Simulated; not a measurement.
# BFH3NO: molecular dynamics

Purpose: to follow the molecule's vibrations and see whether its bonds hold. The start is relaxed first. Runs: 250 steps of 1 fs under a Nosé-Hoover thermostat at 400 K; 250 steps of 0.5 fs at constant energy, with velocities drawn for 100 K. SMILES of the start: NB(O)F.

Program: an electronic-structure code. Level of theory: RKS BLYP-D4/def2-SVP. These are calculated values, not measurements.

### 1 The system as given

Bond lengths: B1–O2 1.410 Å, O2–H3 1.010 Å, B1–N4 1.550 Å, N4–H5 1.060 Å, N4–H6 1.060 Å, B1–F7 1.320 Å. Angles: B1–O2–H3 109.5°, O2–B1–N4 120.0°, O2–B1–F7 120.0°, N4–B1–F7 120.0°, B1–N4–H5 120.0°, B1–N4–H6 120.0°, H5–N4–H6 120.0°.

As a file:

```xyz
7

B     0.0000    0.0000    0.0000
O     0.0000    0.0000    1.4100
H    -0.9095   -0.2814    1.7471
N     1.3423    0.0000   -0.7750
H     1.8089   -0.9179   -1.0268
H     1.7937    0.9179   -1.0532
F    -1.1431    0.0000   -0.6600
```

### 2 Preparing the start

The input, input.yaml:

```yaml
crystal:
  periodic: [false, false, false]
  atoms:
    - { symbol: B, position_ang: [0.0, 0.0, 0.0] }
    - { symbol: O, position_ang: [0.0, 0.0, 1.41] }
    - { symbol: H, position_ang: [-0.9095, -0.2814, 1.7471] }
    - { symbol: "N", position_ang: [1.3423, 0.0, -0.775] }
    - { symbol: H, position_ang: [1.8089, -0.9179, -1.0268] }
    - { symbol: H, position_ang: [1.7937, 0.9179, -1.0532] }
    - { symbol: F, position_ang: [-1.1431, 0.0, -0.66] }
basis:
  gaussian: { orbitals: def2-SVP }
hamiltonian:
  xc: blyp
  dispersion: d4
relax:
  f_tol: 0.02
  max_steps: 40
output:
  orbitals: {}
```

Started as:

```bash
$ dft run input.yaml --threads 1 --pin off --max-ram 2048MiB --backend cpu --events-out ev --progress --plain --runs-dir out
```

What it wrote (excerpt; [...] marks lines left out):

```text
Warning: RAYON_NUM_THREADS=1 ignored (pool sized by the plan → 1); use --threads N
[...]
Functional definition: BLYP
[...]
791 factors; their error is unknown
[...]
mean field -6975.51989160 eV, -256.3456278391 hartree, gradient 3.0e-5 eV, S^2 0.000000; 0 other end points of the search recorded, 0 dependent functions left out
[...]
reference -6975.52016886 eV, -256.3456380283 hartree; 16, 16 occupied and 55, 55 virtual orbitals, 791 factors
relax step   1: F+E_penalty+E_count = -6975.71051470 eV  Δ(F+E_penalty+E_count) = +0.000e0 eV  max|allowed force component| = 3.483e0 eV/Å  Δτ_max = 0.0000 Å  (26 SCF iters, accepted)
[...]
relax step   3: F+E_penalty+E_count = -6976.08149356 eV  Δ(F+E_penalty+E_count) = -1.122e-1 eV  max|allowed force component| = 1.659e0 eV/Å  Δτ_max = 0.0999 Å  (28 SCF iters, accepted)
[...]
relax step   5: F+E_penalty+E_count = -6976.48194111 eV  Δ(F+E_penalty+E_count) = -2.067e-1 eV  max|allowed force component| = 1.631e0 eV/Å  Δτ_max = 0.2000 Å  (33 SCF iters, accepted)
[...]
relax step   7: F+E_penalty+E_count = -6976.82452675 eV  Δ(F+E_penalty+E_count) = -1.237e-1 eV  max|allowed force component| = 1.707e-1 eV/Å  Δτ_max = 0.2000 Å  (33 SCF iters, accepted)
[...]
relax step   9: F+E_penalty+E_count = -6976.83219285 eV  Δ(F+E_penalty+E_count) = -7.666e-3 eV  max|allowed force component| = 2.139e-1 eV/Å  Δτ_max = 0.0708 Å  (27 SCF iters, accepted)
[...]
relax step  10: F+E_penalty+E_count = -6976.83329934 eV  Δ(F+E_penalty+E_count) = -1.106e-3 eV  max|allowed force component| = 1.892e-2 eV/Å  Δτ_max = 0.0101 Å  (29 SCF iters, accepted)
791 factors; their error is unknown
[...]
mean field -6976.63863858 eV, -256.3867410323 hartree, gradient 1.6e-5 eV, S^2 0.000000; 1 other end points of the search recorded, 0 dependent functions left out
[...]
reference -6976.63890341 eV, -256.3867507646 hartree; 16, 16 occupied and 55, 55 virtual orbitals, 791 factors
Total energy: -6976.83356417 eV, -256.3939044156 hartree
Atom 0 at     0.069851     0.040868     0.009288 Å, force     0.003276     0.004193    -0.012294 eV/Å
Atom 1 at    -0.011927    -0.514988     1.265573 Å, force    -0.011458    -0.005315     0.018920 eV/Å
Atom 2 at    -0.902043    -0.408717     1.647608 Å, force     0.010764     0.001030    -0.009406 eV/Å
Atom 3 at     1.274895    -0.002925    -0.726239 Å, force    -0.009755     0.002035     0.006202 eV/Å
Atom 4 at     2.120484    -0.438841    -0.363062 Å, force     0.006153    -0.001057    -0.003111 eV/Å
Atom 5 at     1.365417     0.401388    -1.656048 Å, force     0.001701    -0.000619    -0.001409 eV/Å
Atom 6 at    -1.024376     0.641815    -0.535021 Å, force    -0.000682    -0.000267     0.001097 eV/Å
Dipole moment:     0.161087    -0.030364    -0.042887 e Å
```

Run time: 10 s. Hardware: 1 thread of Intel Xeon 6975P-C (Granite Rapids), shared host; peak memory 0.17 GiB.

Relaxation path:

```csv
step,energy from step 1 (eV),largest force component (eV/Å)
1,0.0000,3.4832
2,-0.2588,2.2689
3,-0.3710,1.6590
4,-0.5647,1.0847
5,-0.7714,1.6309
6,-0.9904,0.9572
7,-1.1140,0.1707
8x,-1.1124,0.2062
9,-1.1217,0.2139
10,-1.1228,0.0189
```

Step 1 is the start. 1 step was tried and not accepted (marked x).

After: Bond lengths: B1–O2 1.376 Å, O2–H3 0.974 Å, B1–N4 1.412 Å, N4–H5 1.018 Å, N4–H6 1.018 Å, B1–F7 1.362 Å. Angles: B1–O2–H3 111.6°, O2–B1–N4 120.9°, O2–B1–F7 119.7°, N4–B1–F7 119.4°, B1–N4–H5 122.4°, B1–N4–H6 122.6°, H5–N4–H6 115.0°.

### 3 Run 1

250 steps of 1 fs under a Nosé-Hoover thermostat at 400 K, from the relaxed start.

The input, input.yaml:

```yaml
crystal:
  periodic: [false, false, false]
  atoms:
    - { symbol: B, position_ang: [0.069851, 0.040868, 0.009288] }
    - { symbol: O, position_ang: [-0.011927, -0.514988, 1.265573] }
    - { symbol: H, position_ang: [-0.902043, -0.408717, 1.647608] }
    - { symbol: "N", position_ang: [1.274895, -0.002925, -0.726239] }
    - { symbol: H, position_ang: [2.120484, -0.438841, -0.363062] }
    - { symbol: H, position_ang: [1.365417, 0.401388, -1.656048] }
    - { symbol: F, position_ang: [-1.024376, 0.641815, -0.535021] }
basis:
  gaussian: { orbitals: def2-SVP }
hamiltonian:
  xc: blyp
  dispersion: d4
md:
  timestep: 1.0
  n_steps: 250
  ensemble: nvt_nose_hoover
  temperature: 400.0
  initial_velocities: maxwell_boltzmann
  seed: 733107
```

Started as:

```bash
$ dft run input.yaml --threads 1 --pin off --max-ram 2048MiB --backend cpu --events-out ev --progress --plain --runs-dir out
```

What it wrote (excerpt; [...] marks lines left out):

```text
Warning: RAYON_NUM_THREADS=1 ignored (pool sized by the plan → 1); use --threads N
[...]
[... 1 set-up line as earlier in the session ...]
[...]
791 factors; their error is unknown
[...]
mean field -6976.63863753 eV, -256.3867409937 hartree, gradient 2.0e-5 eV, S^2 0.000000; 0 other end points of the search recorded, 0 dependent functions left out
[...]
reference -6976.63890043 eV, -256.3867506550 hartree; 16, 16 occupied and 55, 55 virtual orbitals, 791 factors
md step     0: t =     0.00 fs  T =   400.0 K  F+E_penalty+E_count = -6976.83329830 eV  E_kin = 0.258520 eV  conserved = -6976.57477830 eV  (26 SCF iters)
[...]
md step    18: t =    18.00 fs  T =   187.8 K  F+E_penalty+E_count = -6976.69292323 eV  E_kin = 0.121399 eV  conserved = -6976.57285097 eV  (27 SCF iters, 3 dispersion substeps)
[...]
md step    36: t =    36.00 fs  T =   260.9 K  F+E_penalty+E_count = -6976.73311579 eV  E_kin = 0.168647 eV  conserved = -6976.57148391 eV  (29 SCF iters, 3 dispersion substeps)
[...]
md step    54: t =    54.00 fs  T =   246.3 K  F+E_penalty+E_count = -6976.70901038 eV  E_kin = 0.159177 eV  conserved = -6976.57054223 eV  (28 SCF iters, 3 dispersion substeps)
[...]
md step    70: t =    70.00 fs  T =    88.4 K  F+E_penalty+E_count = -6976.59096544 eV  E_kin = 0.057105 eV  conserved = -6976.56735449 eV  (28 SCF iters, 3 dispersion substeps)
md step    71: t =    71.00 fs  T =   101.0 K  F+E_penalty+E_count = -6976.59900500 eV  E_kin = 0.065304 eV  conserved = -6976.56766170 eV  (29 SCF iters, 3 dispersion substeps)
```

### 4 More of the same log: dynamics from the start

Output, continued (excerpt; [...] marks lines left out):

```text
md step    72: t =    72.00 fs  T =   157.6 K  F+E_penalty+E_count = -6976.63686859 eV  E_kin = 0.101842 eV  conserved = -6976.56963907 eV  (29 SCF iters, 3 dispersion substeps)
[...]
md step    94: t =    94.00 fs  T =   230.9 K  F+E_penalty+E_count = -6976.64845561 eV  E_kin = 0.149238 eV  conserved = -6976.56604511 eV  (28 SCF iters, 3 dispersion substeps)
[...]
md step   116: t =   116.00 fs  T =   208.9 K  F+E_penalty+E_count = -6976.59571086 eV  E_kin = 0.134992 eV  conserved = -6976.56453105 eV  (28 SCF iters, 3 dispersion substeps)
[...]
md step   138: t =   138.00 fs  T =   415.0 K  F+E_penalty+E_count = -6976.68914047 eV  E_kin = 0.268231 eV  conserved = -6976.56813448 eV  (28 SCF iters, 3 dispersion substeps)
[...]
md step   160: t =   160.00 fs  T =   415.2 K  F+E_penalty+E_count = -6976.65952659 eV  E_kin = 0.268368 eV  conserved = -6976.57266128 eV  (28 SCF iters, 3 dispersion substeps)
md step   161: t =   161.00 fs  T =   354.6 K  F+E_penalty+E_count = -6976.61734202 eV  E_kin = 0.229169 eV  conserved = -6976.57121735 eV  (28 SCF iters, 3 dispersion substeps)
md step   162: t =   162.00 fs  T =   227.5 K  F+E_penalty+E_count = -6976.52414694 eV  E_kin = 0.147065 eV  conserved = -6976.56127298 eV  (29 SCF iters, 3 dispersion substeps)
```

### 5 The log goes on: dynamics from the start

The log, continued (excerpt; [...] marks lines left out):

```text
md step   163: t =   163.00 fs  T =   215.6 K  F+E_penalty+E_count = -6976.51655179 eV  E_kin = 0.139353 eV  conserved = -6976.56225476 eV  (28 SCF iters, 3 dispersion substeps)
[...]
md step   182: t =   182.00 fs  T =   472.5 K  F+E_penalty+E_count = -6976.66045664 eV  E_kin = 0.305347 eV  conserved = -6976.56390383 eV  (29 SCF iters, 3 dispersion substeps)
[...]
md step   201: t =   201.00 fs  T =   328.5 K  F+E_penalty+E_count = -6976.55534762 eV  E_kin = 0.212282 eV  conserved = -6976.56747495 eV  (28 SCF iters, 3 dispersion substeps)
[...]
md step   220: t =   220.00 fs  T =   648.4 K  F+E_penalty+E_count = -6976.75127340 eV  E_kin = 0.419080 eV  conserved = -6976.57034940 eV  (29 SCF iters, 3 dispersion substeps)
[...]
md step   249: t =   249.00 fs  T =   378.5 K  F+E_penalty+E_count = -6976.56365171 eV  E_kin = 0.244600 eV  conserved = -6976.57041990 eV  (27 SCF iters, 5 dispersion substeps)
[...]
md step   250: t =   250.00 fs  T =   362.6 K  F+E_penalty+E_count = -6976.54654336 eV  E_kin = 0.234372 eV  conserved = -6976.56408537 eV  (27 SCF iters, 5 dispersion substeps)
Total energy: -6976.54680436 eV, -256.3833661870 hartree
Atom 0 at     0.078349     0.002649     0.015619 Å, force    -1.614125     1.135780    -0.526264 eV/Å
Atom 1 at     0.002235    -0.501313     1.297946 Å, force    -0.271821    -0.180333    -0.371772 eV/Å
Atom 2 at    -0.915244    -0.602645     1.639484 Å, force     0.398239     0.206775    -0.254339 eV/Å
Atom 3 at     1.259364    -0.056114    -0.774424 Å, force    -0.885805     1.499341    -1.181641 eV/Å
Atom 4 at     2.048204    -0.164119    -0.203837 Å, force     2.017452    -0.724629     1.184787 eV/Å
Atom 5 at     1.474396     0.776879    -1.385144 Å, force    -0.650882    -1.007288     0.379237 eV/Å
Atom 6 at    -1.030934     0.667051    -0.552750 Å, force     1.006943    -0.929646     0.769991 eV/Å
Dipole moment:     0.157668     0.061106     0.150341 e Å
```

It took 3 min on 1 thread of Intel Xeon 6975P-C (Granite Rapids), shared host; peak memory 0.14 GiB.

### 6 Frames and traces

The trajectory, every 10 steps (energies from step 0):

```csv
time (fs),T (K),potential energy change (meV/atom),conserved energy change (meV/atom)
0.0,400,0.0,0.00
10.0,205,18.4,0.37
20.0,158,23.6,1.06
30.0,102,29.4,1.23
40.0,287,12.4,0.61
50.0,271,14.5,0.12
60.0,251,17.9,0.48
70.0,88,34.6,1.06
80.0,224,23.6,1.02
90.0,211,27.1,0.87
100.0,329,18.5,0.66
110.0,205,32.5,0.78
120.0,291,27.0,1.02
130.0,222,36.5,1.47
140.0,321,30.4,1.53
150.0,352,29.3,0.94
160.0,415,24.8,0.30
170.0,483,20.2,0.22
180.0,528,18.2,0.52
190.0,327,39.3,1.66
200.0,256,47.5,2.19
210.0,352,39.0,1.74
220.0,648,11.7,0.63
230.0,499,26.1,0.32
240.0,283,47.2,0.99
250.0,363,41.0,1.53
```

time (fs), T (K) and a bar:
```
      0.0        400 ###################
     11.0        143 
     22.0        232 #######
     33.0        200 ####
     43.0        254 ########
     54.0        246 ########
     65.0        213 #####
     76.0        226 ######
     87.0        340 ###############
     98.0        317 #############
    109.0        236 #######
    120.0        291 ###########
    130.0        222 ######
    141.0        381 ##################
    152.0        311 #############
    163.0        216 #####
    174.0        465 ########################
    185.0        371 #################
    196.0        298 ############
    207.0        367 #################
    217.0        542 ##############################
    228.0        341 ###############
    239.0        296 ############
    250.0        363 #################
```

Maxima of the velocity power spectrum (cm⁻¹, relative height; resolution about 270 cm⁻¹): 400 (100), 830 (51), 1570 (27), 3600 (57).

### 7 Frames from the trajectory

Positions (Å) and forces (eV/Å):

```xyz
7
time_fs=31.0 T=182 dE=0.1481
B     0.061    0.016    0.014   -0.306    0.882   -1.027
O    -0.018   -0.532    1.245    0.136   -0.380    1.054
H    -0.751   -0.191    1.791   -0.050   -0.092   -0.183
N     1.261    0.044   -0.719   -0.295    0.011   -0.317
H     1.980   -0.470   -0.266    1.369   -0.645    0.239
H     1.356    0.124   -1.735   -0.153    0.069    0.283
F    -1.004    0.641   -0.534   -0.702    0.154   -0.050
7
time_fs=62.0 T=206 dE=0.1595
B     0.090    0.076    0.016   -0.666   -0.554    0.293
O    -0.025   -0.488    1.276    0.560   -0.102   -0.224
H    -0.934   -0.729    1.525   -0.081    0.239   -0.087
N     1.263   -0.034   -0.760    2.011   -1.186    1.458
H     2.139   -0.501   -0.345   -1.688    0.838   -0.631
H     1.524    0.588   -1.505   -0.099    0.467   -0.640
F    -1.024    0.632   -0.525   -0.039    0.298   -0.169
7
time_fs=94.0 T=231 dE=0.1848
B     0.035    0.014   -0.009    1.658   -0.052    0.628
O    -0.011   -0.528    1.278    0.049    0.193   -0.763
H    -0.806   -0.291    1.784   -0.198    0.011   -0.103
N     1.308   -0.016   -0.721   -3.622    1.557   -1.804
H     2.179   -0.320   -0.395    1.604   -0.660    0.734
H     1.300    0.463   -1.666    0.317   -0.770    1.301
F    -1.034    0.661   -0.544    0.192   -0.279    0.006
7
time_fs=125.0 T=269 dE=0.2159
B     0.095    0.053    0.022   -1.264    0.320   -0.340
O    -0.027   -0.526    1.247    0.254   -0.182    0.714
H    -0.844   -0.371    1.761    0.129    0.110   -0.438
N     1.314    0.035   -0.713    0.590   -0.671    2.147
H     2.102   -0.598   -0.460   -0.705    0.535    0.203
H     1.194    0.000   -1.678   -0.204    0.296   -2.606
F    -1.048    0.645   -0.536    1.199   -0.409    0.320
7
time_fs=156.0 T=337 dE=0.2226
B     0.068    0.040    0.028    0.022    0.544   -1.626
O    -0.012   -0.473    1.256    0.561   -0.973    1.476
H    -0.885   -0.703    1.599   -0.396    0.157   -0.017
N     1.253   -0.042   -0.765    0.214    0.998   -0.028
H     2.030   -0.497   -0.272    0.245    0.347   -0.351
H     1.500    0.810   -1.345   -0.136   -1.394    0.680
F    -1.010    0.633   -0.528   -0.510    0.321   -0.134
7
time_fs=188.0 T=424 dE=0.2039
B     0.046    0.023   -0.022    0.801   -0.532    1.724
O    -0.023   -0.536    1.247   -0.101    0.220    0.135
H    -0.763   -0.185    1.790    0.177   -0.169   -0.360
N     1.262    0.026   -0.707    1.650   -0.265   -2.113
H     2.181   -0.254   -0.346   -0.517   -0.157    0.394
H     1.353    0.058   -1.752   -0.493    0.293    1.067
F    -1.002    0.645   -0.520   -1.516    0.610   -0.846
7
time_fs=219.0 T=543 dE=0.1592
B     0.070    0.083    0.021    1.015   -0.856   -0.343
O    -0.011   -0.513    1.262   -0.015    0.175   -0.134
H    -0.936   -0.512    1.560   -0.102    0.003    0.188
N     1.302    0.003   -0.727   -0.487   -1.393    3.438
H     2.043   -0.686   -0.459   -0.730    0.867   -0.322
H     1.318    0.340   -1.629    0.320    0.895   -2.777
F    -1.037    0.633   -0.530   -0.001    0.309   -0.050
7
time_fs=250.0 T=363 dE=0.2868
B     0.078    0.003    0.016   -1.614    1.136   -0.526
O     0.002   -0.501    1.298   -0.272   -0.180   -0.372
H    -0.915   -0.603    1.639    0.398    0.207   -0.254
N     1.259   -0.056   -0.774   -0.886    1.499   -1.182
H     2.048   -0.164   -0.204    2.018   -0.725    1.185
H     1.474    0.777   -1.385   -0.651   -1.007    0.379
F    -1.031    0.667   -0.553    1.007   -0.930    0.770
```

Reading of run 1. Against a set 400 K the second half averages 362 K with a spread of 92 K. The conserved energy strays from its start by at most 2.19 meV/atom, 8.0 % of the mean kinetic energy, which is poor: the step of 1 fs is too long for the fastest motion. The bonds all hold.

### 8 Run 2

250 steps of 0.5 fs at constant energy, with velocities drawn for 100 K, starting from the last frame of an earlier run, with new velocities. H is given a mass of 3.016 u.

The input, input.yaml:

```yaml
crystal:
  periodic: [false, false, false]
  atoms:
    - { symbol: B, position_ang: [0.078349, 0.002649, 0.015619] }
    - { symbol: O, position_ang: [0.002235, -0.501313, 1.297946] }
    - { symbol: H, position_ang: [-0.915244, -0.602645, 1.639484] }
    - { symbol: "N", position_ang: [1.259364, -0.056114, -0.774424] }
    - { symbol: H, position_ang: [2.048204, -0.164119, -0.203837] }
    - { symbol: H, position_ang: [1.474396, 0.776879, -1.385144] }
    - { symbol: F, position_ang: [-1.030934, 0.667051, -0.55275] }
basis:
  gaussian: { orbitals: def2-SVP }
hamiltonian:
  xc: blyp
  dispersion: d4
md:
  timestep: 0.5
  n_steps: 250
  ensemble: nve
  temperature: 100.0
  initial_velocities: maxwell_boltzmann
  seed: 308619
  masses: [{ species: H, mass: 3.016 }]
```

Started as:

```bash
$ dft run input.yaml --threads 1 --pin off --max-ram 2048MiB --backend cpu --events-out ev --progress --plain --runs-dir out
```

What it wrote (excerpt; [...] marks lines left out):

```text
Warning: RAYON_NUM_THREADS=1 ignored (pool sized by the plan → 1); use --threads N
[...]
[... 1 set-up line as earlier in the session ...]
[...]
791 factors; their error is unknown
[...]
mean field -6976.35203158 eV, -256.3762084195 hartree, gradient 2.9e-5 eV, S^2 0.000000; 0 other end points of the search recorded, 0 dependent functions left out
[...]
reference -6976.35229416 eV, -256.3762180689 hartree; 16, 16 occupied and 55, 55 virtual orbitals, 791 factors
md step     0: t =     0.00 fs  T =   100.0 K  F+E_penalty+E_count = -6976.54653798 eV  E_kin = 0.064630 eV  conserved = -6976.48190798 eV  (26 SCF iters)
[...]
md step    18: t =     9.00 fs  T =   301.2 K  F+E_penalty+E_count = -6976.67706470 eV  E_kin = 0.194662 eV  conserved = -6976.48240227 eV  (27 SCF iters)
[...]
md step    36: t =    18.00 fs  T =   407.8 K  F+E_penalty+E_count = -6976.74633647 eV  E_kin = 0.263571 eV  conserved = -6976.48276595 eV  (29 SCF iters)
[...]
md step    54: t =    27.00 fs  T =   396.4 K  F+E_penalty+E_count = -6976.73876452 eV  E_kin = 0.256215 eV  conserved = -6976.48254907 eV  (28 SCF iters)
[...]
md step    72: t =    36.00 fs  T =   237.5 K  F+E_penalty+E_count = -6976.63554516 eV  E_kin = 0.153500 eV  conserved = -6976.48204506 eV  (30 SCF iters)
md step    73: t =    36.50 fs  T =   214.5 K  F+E_penalty+E_count = -6976.62058643 eV  E_kin = 0.138617 eV  conserved = -6976.48196974 eV  (30 SCF iters)
md step    74: t =    37.00 fs  T =   200.3 K  F+E_penalty+E_count = -6976.61136829 eV  E_kin = 0.129423 eV  conserved = -6976.48194536 eV  (30 SCF iters)
```

### 9 The log goes on: dynamics from the last frame of an earlier run

The log, continued (excerpt; [...] marks lines left out):

```text
md step    75: t =    37.50 fs  T =   195.4 K  F+E_penalty+E_count = -6976.60828834 eV  E_kin = 0.126318 eV  conserved = -6976.48197072 eV  (27 SCF iters)
[...]
md step    99: t =    49.50 fs  T =   259.2 K  F+E_penalty+E_count = -6976.65003484 eV  E_kin = 0.167517 eV  conserved = -6976.48251832 eV  (29 SCF iters)
[...]
md step   123: t =    61.50 fs  T =   183.0 K  F+E_penalty+E_count = -6976.60048565 eV  E_kin = 0.118268 eV  conserved = -6976.48221742 eV  (28 SCF iters)
[...]
md step   147: t =    73.50 fs  T =   291.0 K  F+E_penalty+E_count = -6976.67025553 eV  E_kin = 0.188045 eV  conserved = -6976.48221079 eV  (29 SCF iters)
[...]
md step   170: t =    85.00 fs  T =   356.5 K  F+E_penalty+E_count = -6976.71302765 eV  E_kin = 0.230429 eV  conserved = -6976.48259817 eV  (27 SCF iters)
md step   171: t =    85.50 fs  T =   367.1 K  F+E_penalty+E_count = -6976.71989340 eV  E_kin = 0.237261 eV  conserved = -6976.48263246 eV  (29 SCF iters)
```

### 10 The output, continued: dynamics from the last frame of an earlier run

Output, continued (excerpt; [...] marks lines left out):

```text
md step   172: t =    86.00 fs  T =   370.7 K  F+E_penalty+E_count = -6976.72219657 eV  E_kin = 0.239568 eV  conserved = -6976.48262846 eV  (30 SCF iters)
[...]
md step   191: t =    95.50 fs  T =   380.2 K  F+E_penalty+E_count = -6976.72802419 eV  E_kin = 0.245722 eV  conserved = -6976.48230175 eV  (29 SCF iters)
[...]
md step   210: t =   105.00 fs  T =   180.7 K  F+E_penalty+E_count = -6976.59883134 eV  E_kin = 0.116811 eV  conserved = -6976.48202024 eV  (29 SCF iters)
[...]
md step   229: t =   114.50 fs  T =   236.6 K  F+E_penalty+E_count = -6976.63541750 eV  E_kin = 0.152885 eV  conserved = -6976.48253248 eV  (29 SCF iters)
[...]
md step   248: t =   124.00 fs  T =   231.3 K  F+E_penalty+E_count = -6976.63212562 eV  E_kin = 0.149465 eV  conserved = -6976.48266030 eV  (29 SCF iters)
md step   249: t =   124.50 fs  T =   212.3 K  F+E_penalty+E_count = -6976.61975389 eV  E_kin = 0.137212 eV  conserved = -6976.48254231 eV  (29 SCF iters)
[...]
md step   250: t =   125.00 fs  T =   188.9 K  F+E_penalty+E_count = -6976.60446480 eV  E_kin = 0.122093 eV  conserved = -6976.48237174 eV  (27 SCF iters)
Total energy: -6976.60472835 eV, -256.3854948542 hartree
Atom 0 at     0.074209     0.016688     0.025150 Å, force    -0.259297     1.001666    -1.791746 eV/Å
Atom 1 at     0.014767    -0.508018     1.266818 Å, force    -0.890807    -0.194151     0.554284 eV/Å
Atom 2 at    -0.925330    -0.418157     1.541503 Å, force     0.269107    -0.210512     0.339208 eV/Å
Atom 3 at     1.279431    -0.044592    -0.763539 Å, force     0.192041    -0.746531     1.642472 eV/Å
Atom 4 at     2.155328    -0.275666    -0.238678 Å, force    -0.814805    -0.021166    -0.370265 eV/Å
Atom 5 at     1.462498     0.771972    -1.301528 Å, force     0.122649     0.970187    -1.118943 eV/Å
Atom 6 at    -1.067443     0.645414    -0.532173 Å, force     1.381112    -0.799492     0.744991 eV/Å
Dipole moment:     0.164828     0.102054     0.153186 e Å
```

Wall time 3 min (1 thread of Intel Xeon 6975P-C (Granite Rapids), shared host); peak memory 0.14 GiB.

[end of part 1 of 2]
